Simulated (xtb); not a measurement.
**InICl2 (InCl2I): levels of theory compared**

Aim: a comparison of 3 runs (GFN-FF, GFN0-xTB, GFN1-xTB) of InICl2 (InCl2I). 

The results are computed with xtb 6.7.1.

6 further runs of the same task are left out: 1 that didn't finish, 5 set aside as unsound or not needed.

## (1) The molecule

The species is InICl2 (4 atoms), meant as a singlet with charge 0. SMILES: `[Cl][In]([Cl])[I]`. The shape comes from GFN2-xTB, which is rough for such elements, and wasn't checked as a minimum.

Bond lengths: In1–Cl2 2.289 Å, In1–Cl3 2.290 Å, In1–I4 2.691 Å. Angles: Cl2–In1–Cl3 120.6°, Cl2–In1–I4 119.7°, Cl3–In1–I4 119.7°.

## (2) Energy and forces at GFN-FF (run 1)

File struc.xyz:

```xyz
4
start
In     0.05436000     0.09103000    -0.00080000
Cl     2.34280000     0.05202000     0.01135000
Cl    -1.07841000     2.08068000    -0.01848000
I     -1.31875000    -2.22373000     0.00794000
```

Command:

```sh
$ xtb struc.xyz --gfnff --grad | tee out.txt
```

The log of the run:

```text
* xtb version 6.7.1
[...]
         ::                     SUMMARY                     ::
         :::::::::::::::::::::::::::::::::::::::::::::::::::::
         :: total energy              -0.139176551531 Eh    ::
         :: gradient norm              0.016136100276 Eh/a0 ::
         ::.................................................::
         :: bond energy               -0.157290674552 Eh    ::
         :: angle energy               0.000002811201 Eh    ::
         :: torsion energy             0.000000000000 Eh    ::
         :: repulsion energy           0.030593496902 Eh    ::
         :: electrostat energy        -0.009750195129 Eh    ::
         :: dispersion energy         -0.002731989952 Eh    ::
         :: HB energy                  0.000000000000 Eh    ::
         :: XB energy                  0.000000000000 Eh    ::
         :: bonded atm energy          0.000000000000 Eh    ::
         :: external energy            0.000000000000 Eh    ::
         :: add. restraining           0.000000000000 Eh    ::
         :: total charge              -0.000000000000 e     ::
[...]
molecular dipole:
                 x           y           z       tot (Debye)
 q only:       -0.273      -0.460       0.001       1.359
           -------------------------------------------------
          | TOTAL ENERGY               -0.139176551531 Eh   |
          | GRADIENT NORM               0.016136100276 Eh/α |
           -------------------------------------------------
########################################################################
[WARNING] Runtime exception occurred
-1- gfnff_setup: Could not read topology file.
########################################################################
[...]
```

Standard error:

```text
normal termination of xtb
```

Wall time 0.014 s (1 thread of Arm Neoverse V2, shared host).

## (3) Energy and forces at GFN0-xTB (run 2)

File .CHRG:

```
0
```

File .UHF:

```
0
```

File geom.xyz:

```xyz
4
InCl2I
In     0.054360     0.091030    -0.000800
Cl     2.342800     0.052020     0.011350
Cl    -1.078410     2.080680    -0.018480
I     -1.318750    -2.223730     0.007940
```

Command:

```sh
$ xtb --grad --gfn0 -- geom.xyz | tee run.log
```

The log of the run:

```text
* xtb version 6.7.1
[...]
[WARNING] Please study the warnings concerning your input carefully
-1- prog_main_parseArguments: The use of '--gfn0' is discouraged, please use '--gfn 0' next time
########################################################################
[...]
          :  # basis functions                  40          :
[...]
          :  # electrons                        24          :
[...]
 Zeroth order Hamiltonian       ...        0 min,  0.000 sec ( 17.476%)
[...]
         ::                     SUMMARY                     ::
         :::::::::::::::::::::::::::::::::::::::::::::::::::::
         :: total energy             -13.463681377122 Eh    ::
         :: gradient norm              0.008965065543 Eh/a0 ::
         :: HOMO-LUMO gap              3.644923486530 eV    ::
         ::.................................................::
         :: H0 energy                -13.418086172504 Eh    ::
         :: repulsion energy           0.016135321288 Eh    ::
         :: electrostat energy        -0.060460727233 Eh    ::
         :: -> Gsolv                   0.000000000000 Eh    ::
         ::    -> Gsasa                0.000000000000 Eh    ::
         ::    -> Gshift               0.000000000000 Eh    ::
         :: dispersion energy         -0.001269798674 Eh    ::
         :: short-range corr.          0.000000000000 Eh    ::
         :: add. restraining           0.000000000000 Eh    ::
         :: total charge               0.000000000000 e     ::
         :::::::::::::::::::::::::::::::::::::::::::::::::::::
[...]
        12        2.0000           -0.4313453             -11.7375 (HOMO)
        13                         -0.2973968              -8.0926 (LUMO)
[...]
     #   Z          covCN         q      C6AA      α(0)
     1  49          2.425     0.458   284.717    32.482
     2  17          0.788    -0.169   102.340    15.463
     3  17          0.788    -0.169   102.338    15.463
     4  53          0.849    -0.120   379.112    33.633
[...]
     #   Z sym  total        # sym  WBO       # sym  WBO       # sym  WBO
 ---------------------------------------------------------------------------
     1  49      2.580 --     4      0.980     2      0.801     3      0.800
     2  17      0.975 --     1      0.801
     3  17      0.975 --     1      0.800
     4  53      1.169 --     1      0.980
 ---------------------------------------------------------------------------
[...]
          | TOTAL ENERGY              -13.463681377122 Eh   |
          | GRADIENT NORM               0.008965065543 Eh/α |
          | HOMO-LUMO GAP               3.644923486530 eV   |
           -------------------------------------------------
[...]
```

Standard error:

```text
normal termination of xtb
```

It took 0.017 s on 1 thread of Arm Neoverse V2, shared host.

## (4) Energy and forces at GFN1-xTB (run 3)

File detailed.inp:

```
$chrg 0
$spin 0
$end
```

File mol.coord:

```
$coord
      0.102725512135      0.172021769125     -0.001511780900  in
      4.427250364773      0.098303553003      0.021448391515  cl
     -2.037899550058      3.931915352986     -0.034922138783  cl
     -2.492076326850     -4.202240675114      0.015004425430  i
$end
```

Command:

```sh
$ xtb mol.coord --gfn 1 --input detailed.inp --json --grad | tee out.txt
```

The log of the run:

```text
* xtb version 6.7.1
[...]
          :  # basis functions                  40          :
[...]
          :  # electrons                        24          :
[...]
          :  Hamiltonian                  GFN1-xTB          :
[...]
          :  net charge                          0          :
          :  unpaired electrons                  0          :
[...]
   *** convergence criteria satisfied after 9 iterations ***
[...]
         ::                     SUMMARY                     ::
         :::::::::::::::::::::::::::::::::::::::::::::::::::::
         :: total energy             -14.115102423419 Eh    ::
         :: gradient norm              0.018296306878 Eh/a0 ::
         :: HOMO-LUMO gap              3.987254013506 eV    ::
         ::.................................................::
         :: SCC energy               -14.143260913158 Eh    ::
         :: -> electrostatic           0.004443991999 Eh    ::
         :: repulsion energy           0.030185093520 Eh    ::
         :: dispersion energy         -0.002026603782 Eh    ::
         :: halogen bond corr.         0.000000000000 Eh    ::
         :: add. restraining           0.000000000000 Eh    ::
         :: total charge              -0.000000000000 e     ::
         :::::::::::::::::::::::::::::::::::::::::::::::::::::
[...]
        12        2.0000           -0.4397595             -11.9665 (HOMO)
        13                         -0.2932306              -7.9792 (LUMO)
[...]
     #   Z sym  total        # sym  WBO       # sym  WBO       # sym  WBO
 ---------------------------------------------------------------------------
     1  49      2.720 --     4      0.995     2      0.863     3      0.862
     2  17      1.217 --     1      0.863     4      0.193     3      0.161
     3  17      1.216 --     1      0.862     4      0.193     2      0.161
     4  53      1.381 --     1      0.995     2      0.193     3      0.193
 ---------------------------------------------------------------------------
[...]
          | TOTAL ENERGY              -14.115102423419 Eh   |
          | GRADIENT NORM               0.018296306878 Eh/α |
          | HOMO-LUMO GAP               3.987254013506 eV   |
           -------------------------------------------------
[...]
```

Standard error:

```text
normal termination of xtb
```

Wall time 0.021 s (1 thread of Arm Neoverse V2, shared host).

## (5) The series

| run | level | energy (Eh) | dipole moment (D) | dispersion energy (kJ/mol) | largest force (eV/Å) | wall time |
| --- | --- | --- | --- | --- | --- | --- |
| 1 | GFN-FF | -0.139177 | 1.36 | -7.17 | 0.495 | 0.014 s |
| 2 | GFN0-xTB | -13.463681 | 0.79 | -3.33 | 0.346 | 0.017 s |
| 3 | GFN1-xTB | -14.115102 | 1.57 | -5.32 | 0.574 | 0.021 s |

## (6) Summary of results

| quantity | value |
| --- | --- |
| run 3: total energy | -14.11510 Eh |
| run 3: dipole moment | 1.57 D |
| run 3: HOMO energy | -11.97 eV |
| run 3: LUMO energy | -7.98 eV |
| run 3: HOMO–LUMO gap | 3.99 eV |
| run 3: dispersion energy | -5.32 kJ/mol |
| run 3: largest force on an atom | 0.574 eV/Å |

**Reading.** The dipole moment (its size) runs from 0.79 D (GFN0-xTB) to 1.57 D (GFN1-xTB). The two dipoles point in opposite directions. Force-field and semi-empirical energies have zeros of their own, so their totals don't compare. All runs together took 0.052 s, the longest 0.021 s.
